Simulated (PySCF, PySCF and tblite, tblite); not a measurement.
**C8H8BrN: a path driven as rotation about a bond, and NMR exchange**

Aim: the barrier and rate of rotation about a bond in C8H8BrN (`C=Cc1c(C)ccnc1Br`), and what it does to NMR lines.

Programs: PySCF 2.14.0 with density-fitted response routines of our own, and tblite 0.8.0. All values are computed, except where a source is named. Atoms count from 0 throughout.

## (1) The starting structure

18 atoms, charge 0, multiplicity 1; geometry from: force field or distance geometry start.

Bonds of the start (Å): C0–C1 1.36, C0–H10 1.07, C0–H11 1.09, C1–C2 1.46, C1–H12 1.07, C2–C3 1.41, C2–C8 1.41, C3–C4 1.50, C3–C5 1.41, C4–H13 1.10, C4–H14 1.08, C4–H15 1.09, C5–C6 1.38, C5–H16 1.08, C6–H17 1.09, C6–N7 1.35, C8–Br9 1.91, N7–C8 1.36.

## (2) GFN2-xTB relaxation, start minimum

The job: settings as JSON, then the geometry in Å.

```
{"job": {"xc": "GFN2-xTB", "basis": "xTB", "kind": "relax"}, "charge": 0, "multiplicity": 1}
C      2.510200     0.142800     0.679600
C      1.599100     0.824200    -0.058900
C      0.164100     0.634400     0.126100
C     -0.500000    -0.483400    -0.421000
C      0.235200    -1.560400    -1.168900
C     -1.882800    -0.632900    -0.211400
C     -2.557500     0.350700     0.489000
N     -1.964800     1.449800     1.008200
C     -0.628600     1.569100     0.815700
Br     0.130300     3.148400     1.575900
H      3.561900     0.311800     0.538100
H      2.201400    -0.579500     1.437400
H      1.912500     1.553900    -0.777800
H     -0.455600    -2.240500    -1.680900
H      0.851800    -2.144800    -0.495300
H      0.862500    -1.115300    -1.943500
H     -2.419100    -1.487600    -0.589500
H     -3.629500     0.265700     0.665600
```

Command:

```console
OMP_NUM_THREADS=1 python ens_run.py task.json out
```

The driver reads the study from task.json and runs its stages one after another.

The program printed:

```text
step      E/eV     max force
  0    -766.67168    2.365
  1    -766.77123    1.907
  2    -766.80845    0.425
  3    -766.81963    0.313
  4    -766.83079    0.221
  5    -766.83394    0.152
  6    -766.83659    0.105
  7    -766.83807    0.098
  8    -766.83921    0.115
  9    -766.84010    0.099
 10    -766.84094    0.078
 11    -766.84177    0.075
 12    -766.84257    0.064
 13    -766.84322    0.061
 14    -766.84374    0.052
 15    -766.84421    0.052
 16    -766.84465    0.056
 17    -766.84497    0.047
 18    -766.84515    0.031
 19    -766.84526    0.028
 20    -766.84535    0.025
 21    -766.84543    0.022
 22    -766.84550    0.020
 23    -766.84557    0.022
 24    -766.84566    0.032
 25    -766.84578    0.031
 26    -766.84589    0.027
 27    -766.84600    0.031
 28    -766.84612    0.035
 29    -766.84628    0.040
 30    -766.84654    0.051
 31    -766.84694    0.057
 32    -766.84749    0.059
 33    -766.84808    0.059
 34    -766.84858    0.053
 35    -766.84892    0.041
 36    -766.84924    0.039
 37    -766.84959    0.043
 38    -766.85001    0.050
 39    -766.85046    0.055
 40    -766.85094    0.047
 41    -766.85126    0.070
 42    -766.85171    0.052
 43    -766.85208    0.042
 44    -766.85283    0.060
 45    -766.85326    0.059
 46    -766.85468    0.094
 47    -766.85636    0.139
 48    -766.85691    0.219
 49    -766.86001    0.187
 50    -766.86138    0.129
 51    -766.86340    0.085
 52    -766.86389    0.067
 53    -766.86538    0.087
 54    -766.86687    0.097
 55    -766.86818    0.101
 56    -766.86889    0.061
 57    -766.86931    0.063
 58    -766.86975    0.079
 59    -766.87014    0.064
 60    -766.87058    0.044
 61    -766.87081    0.048
 62    -766.87120    0.067
 63    -766.87153    0.055
 64    -766.87185    0.076
 65    -766.87210    0.056
 66    -766.87235    0.038
 67    -766.87271    0.036
 68    -766.87296    0.044
 69    -766.87321    0.040
 70    -766.87344    0.043
 71    -766.87374    0.052
 72    -766.87419    0.050
 73    -766.87457    0.046
 74    -766.87485    0.046
 75    -766.87510    0.044
 76    -766.87538    0.041
 77    -766.87563    0.042
 78    -766.87584    0.040
 79    -766.87602    0.037
 80    -766.87622    0.029
 81    -766.87646    0.042
 82    -766.87670    0.045
 83    -766.87689    0.036
 84    -766.87702    0.032
 85    -766.87711    0.029
 86    -766.87721    0.029
 87    -766.87730    0.034
 88    -766.87740    0.032
 89    -766.87750    0.026
 90    -766.87758    0.019
 91    -766.87764    0.017
 92    -766.87769    0.015
 93    -766.87773    0.017
 94    -766.87775    0.012
 95    -766.87777    0.009
 96    -766.87778    0.009
 97    -766.87779    0.009
 98    -766.87781    0.010
 99    -766.87783    0.011
100    -766.87786    0.011
101    -766.87787    0.007
102    -766.87788    0.006
103    -766.87789    0.005
104    -766.87789    0.004
105    -766.87790    0.005
106    -766.87790    0.005
107    -766.87790    0.004
108    -766.87791    0.004
109    -766.87791    0.005
110    -766.87791    0.005
111    -766.87792    0.006
112    -766.87793    0.007
113    -766.87794    0.008
114    -766.87795    0.009
115    -766.87797    0.009
116    -766.87799    0.009
117    -766.87800    0.007
118    -766.87801    0.005
119    -766.87801    0.004
120    -766.87801    0.004
121    -766.87802    0.003
122    -766.87802    0.002
```

Relaxing gained 0.206 eV and moved the atoms by 0.31 Å on average (rms).

## (3) Relaxed scan, rotation

The job: settings as JSON, then the geometry in Å.

```
{"job": {"xc": "GFN2-xTB", "basis": "xTB", "coordinate": [["t", [3, 2, 1, 0], 0.25], ["t", [3, 2, 1, 12], 0.25], ["t", [8, 2, 1, 0], 0.25], ["t", [8, 2, 1, 12], 0.25]], "kind": "drive"}, "charge": 0, "multiplicity": 1}
C      2.531074     0.052253     0.399672
C      1.577658     0.906901     0.061220
C      0.140425     0.647381     0.161390
C     -0.485682    -0.510245    -0.322863
C      0.271667    -1.594732    -1.020872
C     -1.864632    -0.632765    -0.165630
C     -2.578022     0.377774     0.449861
N     -1.998253     1.478564     0.897310
C     -0.703619     1.594914     0.749497
Br     0.016718     3.215627     1.450171
H      3.571272     0.319000     0.327347
H      2.314762    -0.927964     0.789576
H      1.840312     1.902926    -0.273305
H     -0.354970    -2.057478    -1.780427
H      0.557562    -2.369285    -0.309429
H      1.175369    -1.207876    -1.484760
H     -2.372075    -1.512450    -0.530455
H     -3.648326     0.323770     0.590041
```

The program printed:

```text
point  coordinate     E/eV
  0     57.900     -766.85728
  1     72.800     -766.81007
  2     88.200     -766.77566
  3    103.600     -766.80120
  4    118.600     -766.84918
  5    133.300     -766.87482
  6    148.100     -766.86776
  7    163.100     -766.84654
  8    178.200     -766.83399
  9    193.400     -766.83980
 10    208.400     -766.85658
 11    223.100     -766.87015
```

Hardware: 1 thread of Arm Neoverse N1, shared host.

The highest point is number 2, 1.9 kcal/mol above the first.

## (4) Nudged elastic band, leg 1

The job, as its differences from that of step 3:

```diff
@@ -1,2 +1,2 @@
-{"job": {"xc": "GFN2-xTB", "basis": "xTB", "coordinate": [["t", [3, 2, 1, 0], 0.25], ["t", [3, 2, 1, 12], 0.25], ["t", [8, 2, 1, 0], 0.25], ["t", [8, 2, 1, 12], 0.25]], "kind": "drive"}, "charge": 0, "multiplicity": 1}
+{"job": {"xc": "GFN2-xTB", "basis": "xTB", "kind": "neb"}, "charge": 0, "multiplicity": 1}
 C      2.531074     0.052253     0.399672
```

The program printed:

```text
image   E - E0 / eV
  0       0.0000
  1       0.0333
  2       0.0850
  3       0.1041
  4       0.0731
  5       0.0244
  6       0.0000
```

The highest point is number 3, 2.4 kcal/mol above the first.

## (5) Saddle search, leg 1

The job: settings as JSON, then the geometry in Å.

```
{"job": {"xc": "GFN2-xTB", "basis": "xTB", "kind": "saddle"}, "charge": 0, "multiplicity": 1}
C      2.620192     0.062955     0.062452
C      1.586354     0.826906     0.402522
C      0.151672     0.621531     0.261540
C     -0.489806    -0.528338    -0.244671
C      0.249964    -1.687906    -0.828371
C     -1.880124    -0.594090    -0.215011
C     -2.614432     0.462024     0.286115
N     -2.031867     1.565689     0.716871
C     -0.726174     1.632853     0.695049
Br    -0.104821     3.334037     1.306512
H      3.617736     0.405119     0.284407
H      2.564880    -0.882726    -0.439405
H      1.830535     1.762448     0.889374
H     -0.454008    -2.420045    -1.217572
H      0.864480    -2.175131    -0.073820
H      0.891882    -1.355062    -1.642451
H     -2.382676    -1.475180    -0.582299
H     -3.693788     0.444916     0.338758
```

The program printed:

```text
step      E/eV     max force
  0    -766.77395   0.0436
  1    -766.77821   0.0290
  2    -766.77944   0.0427
  3    -766.77960   0.0014
lowest wavenumbers (cm-1): -138.1 59.1 184.3 192.0 222.6 273.7
```

Hardware: 1 thread of Arm Neoverse N1, shared host.

Point group Cs; 1 imaginary mode, 138i cm⁻¹, carried by H11, H12, C1, C0. Steps downhill from it reached both ends.

## (6) Nudged elastic band, leg 2

The job: settings as JSON, then the geometry in Å.

```
{"job": {"xc": "GFN2-xTB", "basis": "xTB", "kind": "neb"}, "charge": 0, "multiplicity": 1}
C      2.524481     0.345059    -0.255733
C      1.581201     0.649368     0.622683
C      0.141322     0.548363     0.379451
C     -0.487094    -0.578766    -0.169583
C      0.269739    -1.814660    -0.539350
C     -1.868112    -0.545074    -0.350594
C     -2.581163     0.580575     0.014363
N     -1.999250     1.642107     0.545873
C     -0.702853     1.610765     0.718334
Br     0.019015     3.204929     1.476315
H      3.567187     0.471348    -0.020850
H      2.296605    -0.008704    -1.246952
H      1.855159     1.055417     1.588572
H     -0.352960    -2.693331    -0.384744
H      1.180153    -1.909652     0.046839
H      0.543785    -1.783989    -1.593747
H     -2.377066    -1.399243    -0.769723
H     -3.652701     0.648299    -0.108866
```

The program printed:

```text
image   E - E0 / eV
  0       0.0000
  1       0.0133
  2       0.0368
  3       0.0449
  4       0.0293
  5       0.0198
  6       0.0037
```

The highest point is number 3, 1.0 kcal/mol above the first.

## (7) Saddle search, leg 2

The job: settings as JSON, then the geometry in Å.

```
{"job": {"xc": "GFN2-xTB", "basis": "xTB", "kind": "saddle"}, "charge": 0, "multiplicity": 1}
C      2.517126     0.793045    -0.264686
C      1.605029     0.408267     0.609217
C      0.154222     0.442756     0.349093
C     -0.540847    -0.685525    -0.097173
C      0.195844    -1.951994    -0.392217
C     -1.916146    -0.586782    -0.288628
C     -2.546465     0.620594    -0.046827
N     -1.893737     1.693406     0.364549
C     -0.601074     1.594745     0.553791
Br     0.250927     3.192224     1.148343
H      3.568124     0.758840    -0.036977
H      2.246715     1.158987    -1.241379
H      1.890190     0.051840     1.592584
H     -0.464360    -2.812027    -0.314972
H      1.038313    -2.075108     0.284258
H      0.589963    -1.913324    -1.408297
H     -2.483796    -1.441715    -0.622089
H     -3.610030     0.751769    -0.188589
```

The program printed:

```text
step      E/eV     max force
  0    -766.83311   0.0264
  1    -766.83524   0.0977
  2    -766.83452   0.0316
  3    -766.83526   0.0191
  4    -766.83595   0.0829
  5    -766.83565   0.0112
  6    -766.83611   0.0130
  7    -766.83657   0.0301
  8    -766.83698   0.0452
  9    -766.83745   0.0353
 10    -766.83791   0.0470
 11    -766.83839   0.0345
 12    -766.83863   0.0657
 13    -766.83863   0.0145
 14    -766.83882   0.0311
 15    -766.83895   0.0381
 16    -766.83907   0.0073
 17    -766.83909   0.0095
 18    -766.83910   0.0046
 19    -766.83910   0.0010
lowest wavenumbers (cm-1): -76.2 72.5 76.4 148.9 169.6 200.1
```

Point group C1; 1 imaginary mode, 76i cm⁻¹, carried by C0, H11, H12. Steps downhill from it reached both ends.

## (8) Shieldings, start: PBE0/pcSseg-1 in benzene

The job: settings as JSON, then the geometry in Å.

```
{"job": {"kind": "nmr", "xc": "PBE0", "basis": "pcSseg-1", "solvent": "benzene", "pop": false}, "charge": 0, "multiplicity": 1}
C      2.531074     0.052253     0.399672
C      1.577658     0.906901     0.061220
C      0.140425     0.647381     0.161390
C     -0.485682    -0.510245    -0.322863
C      0.271667    -1.594732    -1.020872
C     -1.864632    -0.632765    -0.165630
C     -2.578022     0.377774     0.449861
N     -1.998253     1.478564     0.897310
C     -0.703619     1.594914     0.749497
Br     0.016718     3.215627     1.450171
H      3.571272     0.319000     0.327347
H      2.314762    -0.927964     0.789576
H      1.840312     1.902926    -0.273305
H     -0.354970    -2.057478    -1.780427
H      0.557562    -2.369285    -0.309429
H      1.175369    -1.207876    -1.484760
H     -2.372075    -1.512450    -0.530455
H     -3.648326     0.323770     0.590041
```

The program printed:

```text
coarse grid: 73672 points
cycle   1  E = -2937.4429242383  dE =  5.358e-01  |g| = 8.059e-01  |ddm| = 4.454e+00
cycle   2  E = -2937.4133240603  dE =  2.960e-02  |g| = 6.842e-01  |ddm| = 1.026e+00
cycle   3  E = -2937.4849916380  dE = -7.167e-02  |g| = 2.666e-01  |ddm| = 7.636e-01
cycle   4  E = -2937.5010066153  dE = -1.601e-02  |g| = 8.026e-02  |ddm| = 3.136e-01
cycle   5  E = -2937.5024292171  dE = -1.423e-03  |g| = 1.887e-02  |ddm| = 9.789e-02
cycle   6  E = -2937.5025093349  dE = -8.012e-05  |g| = 5.402e-03  |ddm| = 2.026e-02
cycle   7  E = -2937.5025161690  dE = -6.834e-06  |g| = 1.115e-03  |ddm| = 6.027e-03
final grid: 156712 points
cycle   8  E = -2937.5025411225  dE =  2.057e-07  |g| = 1.577e-03  |ddm| = 3.623e-03
cycle   9  E = -2937.5025403616  dE =  7.609e-07  |g| = 2.394e-03  |ddm| = 3.266e-03
cycle  10  E = -2937.5025417166  dE = -1.355e-06  |g| = 1.931e-04  |ddm| = 1.926e-03
cycle  11  E = -2937.5025417262  dE = -9.599e-09  |g| = 3.880e-05  |ddm| = 2.439e-04
cycle  12  E = -2937.5025417265  dE = -3.133e-10  |g| = 1.638e-05  |ddm| = 5.455e-05
converged SCF energy = -2937.5025417265

GIAO shielding tensors (ppm)
atom      isotropic    diamagn.    paramagn.     s11        s22        s33       span
  0 C       55.258     255.899    -200.640    -57.714     56.107    167.382    225.096
  1 C       44.298     253.652    -209.353    -73.009     53.741    152.163    225.172
  2 C       45.961     259.677    -213.716    -42.344     30.874    149.351    191.695
  3 C       32.753     258.707    -225.954    -60.294    -14.780    173.334    233.628
  4 C      163.251     247.528     -84.277    149.948    157.643    182.163     32.215
  5 C       56.469     255.104    -198.634    -51.963     57.592    163.778    215.741
  6 C       33.976     251.502    -217.526    -68.264     28.778    141.413    209.677
  7 N      -78.644     332.814    -411.458   -333.095   -151.395    248.558    581.652
  8 C       21.661     248.588    -226.927    -56.425     50.235     71.173    127.598
  9 Br    1918.245    3121.998   -1203.753   1449.533   1513.581   2791.621   1342.088
 10 H       25.517      28.406      -2.889     22.282     25.275     28.995      6.714
 11 H       26.022      32.725      -6.702     21.435     25.713     30.917      9.482
 12 H       24.430      30.099      -5.669     21.176     22.063     30.052      8.876
 13 H       29.252      29.289      -0.036     23.820     28.375     35.561     11.741
 14 H       28.983      29.533      -0.550     25.051     26.813     35.085     10.034
 15 H       28.837      30.841      -2.003     23.305     30.180     33.027      9.723
 16 H       24.290      32.684      -8.394     21.164     23.097     28.607      7.444
 17 H       23.214      28.720      -5.506     18.958     24.330     26.355      7.397
```

It took 78 s on 1 thread of Arm Neoverse N1, shared host; peak memory 1.3 GiB.

In short: HOMO -7.11 eV, LUMO -1.21 eV; dipole 4.50 D.

## (9) Shieldings, saddle of leg 1: PBE0/pcSseg-1 in benzene

The job: settings as JSON, then the geometry in Å.

```
{"job": {"kind": "nmr", "xc": "PBE0", "basis": "pcSseg-1", "solvent": "benzene", "pop": false}, "charge": 0, "multiplicity": 1}
C      2.620285     0.079343     0.023258
C      1.587088     0.839963     0.372115
C      0.151430     0.614255     0.278884
C     -0.489935    -0.530204    -0.240168
C      0.251368    -1.707498    -0.785566
C     -1.881483    -0.578450    -0.251335
C     -2.616463     0.481741     0.240187
N     -2.032693     1.560510     0.728394
C     -0.726174     1.613014     0.741697
Br    -0.104414     3.260590     1.487547
H      3.619184     0.449786     0.185752
H      2.562915    -0.896321    -0.416763
H      1.834131     1.800752     0.805137
H     -0.451114    -2.462172    -1.132230
H      0.880946    -2.152363    -0.016651
H      0.877513    -1.409757    -1.625020
H     -2.385479    -1.447381    -0.645640
H     -3.697104     0.484193     0.250401
```

The program printed:

```text
coarse grid: 73672 points
cycle   1  E = -2937.4386246026  dE =  5.403e-01  |g| = 8.114e-01  |ddm| = 4.580e+00
cycle   2  E = -2937.4000886723  dE =  3.854e-02  |g| = 7.166e-01  |ddm| = 1.120e+00
cycle   3  E = -2937.4811576729  dE = -8.107e-02  |g| = 2.785e-01  |ddm| = 8.327e-01
cycle   4  E = -2937.4988966536  dE = -1.774e-02  |g| = 8.055e-02  |ddm| = 3.330e-01
cycle   5  E = -2937.5003084651  dE = -1.412e-03  |g| = 1.905e-02  |ddm| = 9.749e-02
cycle   6  E = -2937.5003902360  dE = -8.177e-05  |g| = 5.424e-03  |ddm| = 2.033e-02
cycle   7  E = -2937.5003970509  dE = -6.815e-06  |g| = 1.080e-03  |ddm| = 6.320e-03
final grid: 156712 points
cycle   8  E = -2937.5003972802  dE =  1.124e-07  |g| = 1.436e-03  |ddm| = 4.144e-03
cycle   9  E = -2937.5003968368  dE =  4.434e-07  |g| = 2.049e-03  |ddm| = 3.135e-03
cycle  10  E = -2937.5003977506  dE = -9.138e-07  |g| = 1.507e-04  |ddm| = 1.736e-03
cycle  11  E = -2937.5003977560  dE = -5.451e-09  |g| = 2.524e-05  |ddm| = 1.781e-04
cycle  12  E = -2937.5003977562  dE = -1.055e-10  |g| = 7.846e-06  |ddm| = 2.832e-05
converged SCF energy = -2937.5003977562

GIAO shielding tensors (ppm)
atom      isotropic    diamagn.    paramagn.     s11        s22        s33       span
  0 C       57.309     256.506    -199.197    -43.367     48.277    167.018    210.386
  1 C       43.962     251.966    -208.004    -67.226     54.135    144.977    212.203
  2 C       52.265     256.379    -204.113    -36.713     29.122    164.387    201.100
  3 C       30.640     258.363    -227.723    -59.933    -18.835    170.687    230.620
  4 C      159.863     248.288     -88.425    149.166    154.122    176.300     27.134
  5 C       54.775     255.088    -200.313    -50.966     62.552    152.738    203.704
  6 C       33.757     251.773    -218.016    -68.994     29.012    141.252    210.246
  7 N      -81.977     332.532    -414.508   -337.523   -154.519    246.112    583.634
  8 C       18.517     247.436    -228.919    -54.383     50.499     59.434    113.816
  9 Br    1926.668    3122.430   -1195.763   1426.452   1530.565   2822.986   1396.535
 10 H       25.603      27.734      -2.130     23.533     24.157     29.119      5.586
 11 H       25.551      33.486      -7.934     22.450     24.319     29.886      7.436
 12 H       23.637      30.424      -6.787     16.952     20.092     33.868     16.916
 13 H       29.093      30.135      -1.042     23.635     28.905     34.738     11.103
 14 H       28.938      30.568      -1.630     24.322     28.294     34.196      9.874
 15 H       28.938      30.584      -1.645     24.314     28.336     34.165      9.850
 16 H       24.398      32.802      -8.404     21.243     23.335     28.615      7.372
 17 H       23.261      28.634      -5.373     19.057     24.256     26.469      7.412
```

Wall time 78 s (1 thread of Arm Neoverse N1, shared host); peak memory 1.3 GiB.

This run: HOMO -6.98 eV, LUMO -1.56 eV; dipole 4.55 D.

[end of part 1 of 3]
